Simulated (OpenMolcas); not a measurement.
# Gd²⁺ among point charges: CASSCF levels and susceptibility

How does a field of 3 point charges split the states of Gd²⁺, and what χT follows?

Method: state-averaged CASSCF, spin-orbit coupling by RASSI with atomic mean-field integrals. Code: OpenMolcas 26.06.

## (1) Starting point

| Quantity | Value |
| --- | --- |
| Species | Gd²⁺ (gadolinium, Z = 64, 62 electrons) |
| Basis | ANO-RCC-VDZP [7s6p4d2f1g], 68 functions |
| Scalar Hamiltonian | DKH2, point nucleus |
| Inactive shells | 1s 2s 2p 3s 3p 3d 4s 4p 4d 5s 5p |
| Active space | 8 electrons in 7 orbitals (4f) |
| Some configurations of this space | 4f8 |
| Orbitals | optimised for the highest spin of each parity, averaged over all roots |

Outer shells as boxes (Hund's rule):

4f8
```
4f [↑↓][↑ ][↑ ][↑ ][↑ ][↑ ][↑ ]
```

The ion sits among 3 point charges of -2 e arranged as a planar triangle (D3h), 2.89 Å from the ion.

The work runs as a chain of OpenMolcas steps in one folder; each step below is one input file. Labels, J, g values, rates, χT and fits are worked out afterwards by a script from the matrices that RASSI stores.

## (2) Basis and integrals

The input, a.inp:

```
&GATEWAY
Coord
1

Gd 0.0 0.0 0.0
Basis=ANO-RCC-VDZP
Group=NoSym
NoMove
AngMom=0.0 0.0 0.0
AMFI
XField
3 Angstrom 0
2.890000 0.000000 0.000000 -2.000000
-1.445000 2.502813 0.000000 -2.000000
-1.445000 -2.502813 0.000000 -2.000000
&SEWARD
```

Run with:

```sh
OMP_NUM_THREADS=1 MOLCAS_MEM=2252 MOLCAS_PROJECT=a pymolcas a.inp > a.log
```

What it wrote:

```text
Basis set label: GD.ANO-RCC...7S6P4D2F1G.

      Electronic valence basis set:
      ------------------
      Associated Effective Charge  64.000000 au
      Associated Actual Charge     64.000000 au
      Nuclear Model: Point charge

      Shell  nPrim  nBasis  Cartesian Spherical Contaminant
         s      25       7        X
         p      22       6        X
         d      15       4                 X
         f      11       2                 X
         g       4       1                 X
                  Relativistic Douglas-Kroll-Hess integrals:
                    - DKH order of Hamiltonian: 2
                    - DKH order of Properties : 0
                  Atomic mean-field integrals
```

## (3) CASSCF: septets, 7 roots

The input, a.inp:

```
&RASSCF
FileOrb=start.orb
Symmetry=1
Spin=7
nActEl=8 0 0
Inactive=27
Ras2=7
CIRoot=7 7 1
SDav=7
CIMx=300
Iter=120 100
PrWF=0.3
OrbListing=Nothing
MaxOrb=0
>>> COPY $Project.JobIph JOB001
```

start.orb holds the contracted functions of the basis, ordered by shell, or the orbitals of the step before.

What it wrote, shortened:

```text
[...]
      Number of active orbitals                  7
[...]
      Spin quantum number                      3.0
[...]
      Active orbitals                            7
[...]
      Number of CSFs                             7
      Number of root(s) required                 7
[...]
      Convergence after 15 iterations
[...]
      Natural orbitals and occupation numbers for root  1
      sym 1:   1.000000   1.000000   1.000000   2.000000   1.000000   1.000000   1.000000
      Natural orbitals and occupation numbers for root  2
      sym 1:   1.000000   1.000000   1.000000   1.000000   2.000000   1.000000   1.000000
      Natural orbitals and occupation numbers for root  3
      sym 1:   1.000000   1.000000   2.000000   1.000000   1.000000   1.000000   1.000000
::    RASSCF root number  1 Total energy: -11263.14342809
::    RASSCF root number  2 Total energy: -11263.14260665
::    RASSCF root number  3 Total energy: -11263.14260665
::    RASSCF root number  4 Total energy: -11263.14004139
::    RASSCF root number  5 Total energy: -11263.14004139
::    RASSCF root number  6 Total energy: -11263.13488766
::    RASSCF root number  7 Total energy: -11263.13463957
```

## (4) Reference wave functions, quintets, 140 roots

The input, a.inp:

```
&RASSCF
FileOrb=start.orb
Symmetry=1
Spin=5
nActEl=8 0 0
Inactive=27
Ras2=7
CIRoot=140 140 1
SDav=140
CIMx=300
Iter=120 100
PrWF=0.3
OrbListing=Nothing
MaxOrb=0
CIOnly
>>> COPY $Project.JobIph JOB002
```

Run with:

```sh
OMP_NUM_THREADS=1 MOLCAS_MEM=2252 MOLCAS_PROJECT=a pymolcas a.inp > a.log
```

What it wrote, shortened:

```text
[...]
      Number of active orbitals                  7
[...]
      Spin quantum number                      2.0
[...]
      Active orbitals                            7
[...]
      Number of CSFs                           140
      Number of root(s) required               140
[...]
      Natural orbitals and occupation numbers for root  1
      sym 1:   1.040514   1.179995   1.163300   1.231540   1.163300   1.179995   1.041356
      Natural orbitals and occupation numbers for root  2
      sym 1:   1.072453   1.089998   1.179731   1.191293   1.261666   1.096015   1.108843
      Natural orbitals and occupation numbers for root  3
      sym 1:   1.088413   1.073399   1.261139   1.095953   1.180897   1.191283   1.108915
::    RASSCF root number  1 Total energy: -11263.03551700
::    RASSCF root number  2 Total energy: -11263.03468819
::    RASSCF root number  3 Total energy: -11263.03468819
[...]
::    RASSCF root number 27 Total energy: -11263.01365013
::    RASSCF root number 28 Total energy: -11263.01261807
::    RASSCF root number 29 Total energy: -11263.01260689
::    RASSCF root number 30 Total energy: -11263.01066415
```

CIOnly: the orbitals of an earlier block are kept, and only the CI is solved.

## (5) CASSCF: triplets, 162 roots

The input, a.inp:

```
&RASSCF
FileOrb=start.orb
Symmetry=1
Spin=3
nActEl=8 0 0
Inactive=27
Ras2=7
CIRoot=162 162 1
SDav=588
CIMx=300
Iter=120 100
PrWF=0.3
OrbListing=Nothing
MaxOrb=0
CIOnly
>>> COPY $Project.JobIph JOB003
```

What it wrote, shortened:

```text
[...]
      Number of active orbitals                  7
[...]
      Spin quantum number                      1.0
[...]
      Active orbitals                            7
[...]
      Number of CSFs                           588
      Number of root(s) required               162
[...]
      Natural orbitals and occupation numbers for root  1
      sym 1:   1.103104   1.143016   1.154631   1.188620   1.154631   1.143016   1.112981
      Natural orbitals and occupation numbers for root  2
      sym 1:   1.113391   1.144576   1.151849   1.144379   1.165555   1.155263   1.124988
      Natural orbitals and occupation numbers for root  3
      sym 1:   1.113396   1.144466   1.165545   1.155264   1.151867   1.144488   1.124975
::    RASSCF root number  1 Total energy: -11262.94467184
::    RASSCF root number  2 Total energy: -11262.94432140
::    RASSCF root number  3 Total energy: -11262.94432140
[...]
::    RASSCF root number 27 Total energy: -11262.93525471
::    RASSCF root number 28 Total energy: -11262.93525471
::    RASSCF root number 29 Total energy: -11262.93501223
::    RASSCF root number 30 Total energy: -11262.93501223
```

CIOnly: the orbitals of an earlier block are kept, and only the CI is solved.

## (6) State interaction with spin-orbit coupling

The input, a.inp:

```
&RASSI
NrOfJobIphs=3 7 77 15
1 2 3 4 5 6 7
1 2 3 4 5 6 7 8 9 10 11 12 13 14 15 16 17 18 19 20 21 22 23 24 25 26 27
28 29 30 31 32 33 34 35 36 37 38 39 40 41 42 43 44 45 46 47 48 49 50 51
52 53 54 55 56 57 58 59 60 61 62 63 64 65 66 67 68 69 70 71 72 73 74 75
76 77
1 2 3 4 5 6 7 8 9 10 11 12 13 14 15
IphNames
JOB001
JOB002
JOB003
EJob
SpinOrbit
DIPRint=1.0
SOCoupling=1000.0
Subsets=2
Property=9
'ANGMOM' 1 'ANGMOM' 2 'ANGMOM' 3 'MLTPL  1' 1 'MLTPL  1' 2 'MLTPL  1' 3
'AMFI' 1 'AMFI' 2 'AMFI' 3
SOProperty=3
'ANGMOM' 1 'ANGMOM' 2 'ANGMOM' 3
```

Run with:

```sh
OMP_NUM_THREADS=1 MOLCAS_MEM=2252 MOLCAS_PROJECT=a pymolcas a.inp > a.log
```

What it wrote, shortened:

```text
SPIN-FREE ENERGIES:
  (Shifted by EMIN (a.u.) =     -11263.1434280862)
 SF State       Relative EMIN(au)   Rel lowest level(eV)    D:o, cm**(-1)      L_eff
     1             0.0000000000        0.0000000000              0.0000         3.0
     2             0.0008214359        0.0223524087            180.2843         3.0
     3             0.0008214359        0.0223524087            180.2843         3.0
     4             0.0033866942        0.0921566444            743.2935         3.0
     5             0.0033866942        0.0921566444            743.2935         3.0
     6             0.0085404310        0.2323969667           1874.4079         3.0
     7             0.0087885130        0.2391476229           1928.8557         3.0
     8             0.1079110870        2.9364102689          23683.7460         2.0
     9             0.1087398991        2.9589633946          23865.6493         2.0
    10             0.1087398991        2.9589633946          23865.6493         2.0
[...]
Eigenvalues of complex Hamiltonian:
   -----------------------------------
  (Shifted by EMIN (a.u.) =     -11263.1434280862)
 SO State       Relative EMIN(au)   Rel lowest level(eV)    D:o, cm**(-1)     J-value
     1            -0.0126509071        0.0000000000              0.0000         6.0
     2            -0.0125106065        0.0038177731             30.7924         5.9
     3            -0.0125106066        0.0038177711             30.7924         5.9
     4            -0.0120756081        0.0156546844            126.2635         5.7
     5            -0.0120756081        0.0156546844            126.2635         5.7
     6            -0.0112996475        0.0367696486            296.5672         5.2
     7            -0.0112940967        0.0369206933            297.7855         5.2
     8            -0.0100621631        0.0704433144            568.1636         4.5
     9            -0.0100621631        0.0704433144            568.1636         4.5
    10            -0.0081033379        0.1237456625            998.0761         3.5
    11            -0.0081033379        0.1237456625            998.0761         3.5
[...]
```

These steps took 2 min in all on 1 thread, shared host.

States without spin-orbit coupling:

| state | degeneracy | E (cm-1) | free-ion L (%) |
| --- | --- | --- | --- |
| 7A2 | 1 | 0 | F (100) |
| 7E | 2 | 180 | F (100) |
| 7E | 2 | 743 | F (100) |
| 7A1 | 1 | 1874 | F (100) |
| 7A2 | 1 | 1929 | F (100) |
| 5A1 | 1 | 23684 | D (100) |
| 5E | 2 | 23866 | D (100) |
| 5E | 2 | 24407 | D (100) |
| 5A1 | 1 | 27325 | L (100) |
| 5E | 2 | 27330 | L (100) |
| 5E | 2 | 27346 | L (100) |
| 5A1 | 1 | 27365 | L (100) |
| 5A2 | 1 | 27377 | L (100) |
| 5E | 2 | 27406 | L (100) |
| 5E | 2 | 27445 | L (100) |
| quintet | 2 | 27486 | L (100) |
| 5E | 2 | 27520 | L (100) |
| 5E | 2 | 27531 | L (100) |
| 5A1 | 1 | 28340 | G (100) |
| 5E | 2 | 28372 | G (100) |
| 5E | 2 | 28483 | G (99) |
| 5A1 | 1 | 28709 | G (99) |
| 5A2 | 1 | 28712 | G (99) |
| 5E | 2 | 29138 | G (100) |

With spin-orbit coupling:

```json
{"E (cm-1)": "0.0", "Degeneracy": "1", "Label": "A1", "2S+1": "7", "J": "5.99", "abs mJ (%)": "0 (100)", "g": ""}
{"E (cm-1)": "30.8", "Degeneracy": "2", "Label": "E", "2S+1": "7", "J": "5.99", "abs mJ (%)": "1 (100)", "g": "0.00 0.00 3.27"}
{"E (cm-1)": "126.3", "Degeneracy": "2", "Label": "E", "2S+1": "7", "J": "5.97", "abs mJ (%)": "2 (100)", "g": "0.00 0.00 6.51"}
{"E (cm-1)": "296.6", "Degeneracy": "1", "Label": "A2", "2S+1": "7", "J": "5.95", "abs mJ (%)": "3 (100)", "g": ""}
{"E (cm-1)": "297.8", "Degeneracy": "1", "Label": "A1", "2S+1": "7", "J": "5.95", "abs mJ (%)": "3 (100)", "g": ""}
{"E (cm-1)": "568.2", "Degeneracy": "2", "Label": "E", "2S+1": "7", "J": "5.92", "abs mJ (%)": "4 (100)", "g": "0.00 0.00 12.74"}
{"E (cm-1)": "998.1", "Degeneracy": "2", "Label": "E", "2S+1": "7", "J": "5.91", "abs mJ (%)": "5 (100)", "g": "0.00 0.00 15.56"}
{"E (cm-1)": "1761", "Degeneracy": "1", "Label": "A2", "2S+1": "7", "J": "6.00", "abs mJ (%)": "6 (100)", "g": ""}
{"E (cm-1)": "1761", "Degeneracy": "1", "Label": "A1", "2S+1": "7", "J": "6.00", "abs mJ (%)": "6 (100)", "g": ""}
{"E (cm-1)": "1845", "Degeneracy": "1", "Label": "A2", "2S+1": "7", "J": "4.97", "abs mJ (%)": "0 (100)", "g": ""}
{"E (cm-1)": "1864", "Degeneracy": "2", "Label": "E", "2S+1": "7", "J": "4.95", "abs mJ (%)": "1 (100)", "g": "0.00 0.00 3.40"}
{"E (cm-1)": "1926", "Degeneracy": "2", "Label": "E", "2S+1": "7", "J": "4.92", "abs mJ (%)": "2 (100)", "g": "0.00 0.00 6.75"}
{"E (cm-1)": "2049", "Degeneracy": "1", "Label": "A2", "2S+1": "7", "J": "4.87", "abs mJ (%)": "3 (100)", "g": ""}
{"E (cm-1)": "2053", "Degeneracy": "1", "Label": "A1", "2S+1": "7", "J": "4.87", "abs mJ (%)": "3 (100)", "g": ""}
{"E (cm-1)": "2312", "Degeneracy": "2", "Label": "E", "2S+1": "7", "J": "4.86", "abs mJ (%)": "4 (100)", "g": "0.00 0.00 12.57"}
{"E (cm-1)": "2966", "Degeneracy": "2", "Label": "E", "2S+1": "7", "J": "5.10", "abs mJ (%)": "5 (100)", "g": "0.00 0.00 14.38"}
{"E (cm-1)": "3180", "Degeneracy": "1", "Label": "A1", "2S+1": "7", "J": "3.90", "abs mJ (%)": "0 (100)", "g": ""}
{"E (cm-1)": "3187", "Degeneracy": "2", "Label": "E", "2S+1": "7", "J": "3.90", "abs mJ (%)": "1 (100)", "g": "0.00 0.00 3.55"}
{"E (cm-1)": "3211", "Degeneracy": "2", "Label": "E", "2S+1": "7", "J": "3.87", "abs mJ (%)": "2 (100)", "g": "0.00 0.00 6.94"}
{"E (cm-1)": "3264", "Degeneracy": "1", "Label": "A2", "2S+1": "7", "J": "3.82", "abs mJ (%)": "3 (100)", "g": ""}
{"E (cm-1)": "3274", "Degeneracy": "1", "Label": "A1", "2S+1": "7", "J": "3.81", "abs mJ (%)": "3 (100)", "g": ""}
{"E (cm-1)": "3850", "Degeneracy": "2", "Label": "E", "2S+1": "7", "J": "4.27", "abs mJ (%)": "4 (100)", "g": "0.00 0.00 10.59"}
{"E (cm-1)": "4051", "Degeneracy": "2", "Label": "E", "2S+1": "7", "J": "2.70", "abs mJ (%)": "2 (100)", "g": "0.00 0.00 7.04"}
{"E (cm-1)": "4196", "Degeneracy": "2", "Label": "E", "2S+1": "7", "J": "2.82", "abs mJ (%)": "1 (100)", "g": "0.00 0.00 2.87"}
```

The table of states holds 24 of 60 computed; the rest, higher up, is left out. Labels of spin-orbit levels are those of the rotation subgroup (D3 for D3h). Principal g values are given for doublets only; a zero marks a field direction without first-order Zeeman splitting.

Powder χT (cm³ K/mol): 1.07 at 2 K, 2.67 at 5 K, 5.19 at 10 K, 8.17 at 20 K, 10.28 at 50 K, 11.03 at 100 K, 11.30 at 150 K, 11.43 at 200 K, 11.51 at 250 K, 11.56 at 300 K.

Stevens parameters of the J = 6 multiplet, 1761 cm⁻¹ wide (cm⁻¹): B20 = 1.589e+01, B40 = 2.019e-02, B60 = 6.203e-05, B66 = 2.407e-05.

## (7) Summary of results

| quantity | value |
| --- | --- |
| method | CASSCF |
| spin-free ground state | 7A2, 1-fold in its orbital part |
| first state of the same spin within the active space | 7E at 180 cm⁻¹ |
| lowest level | 1-fold A1 |
| next level | 30.8 cm⁻¹ |
| χT at 300 K | 11.56 cm³ K/mol |
| effective moment at 300 K | 9.62 μB |

In words: The spin-free ground state (7A2) comes to 100 % from free-ion F terms and keeps the highest spin of the shell. The quintets, triplets rest on orbitals optimised for another spin in at least one step, which raises them against the optimised states. Not all states of the active space went into the spin-orbit step. The free ion's ground configuration, as NIST lists it, lies outside this active space, so the lowest level here need not be the ground level. High states of lower spin are left out of the spin-orbit mixing, and CASSCF puts spin-flip levels too high. This is an electrostatic model: the charges have no orbitals.
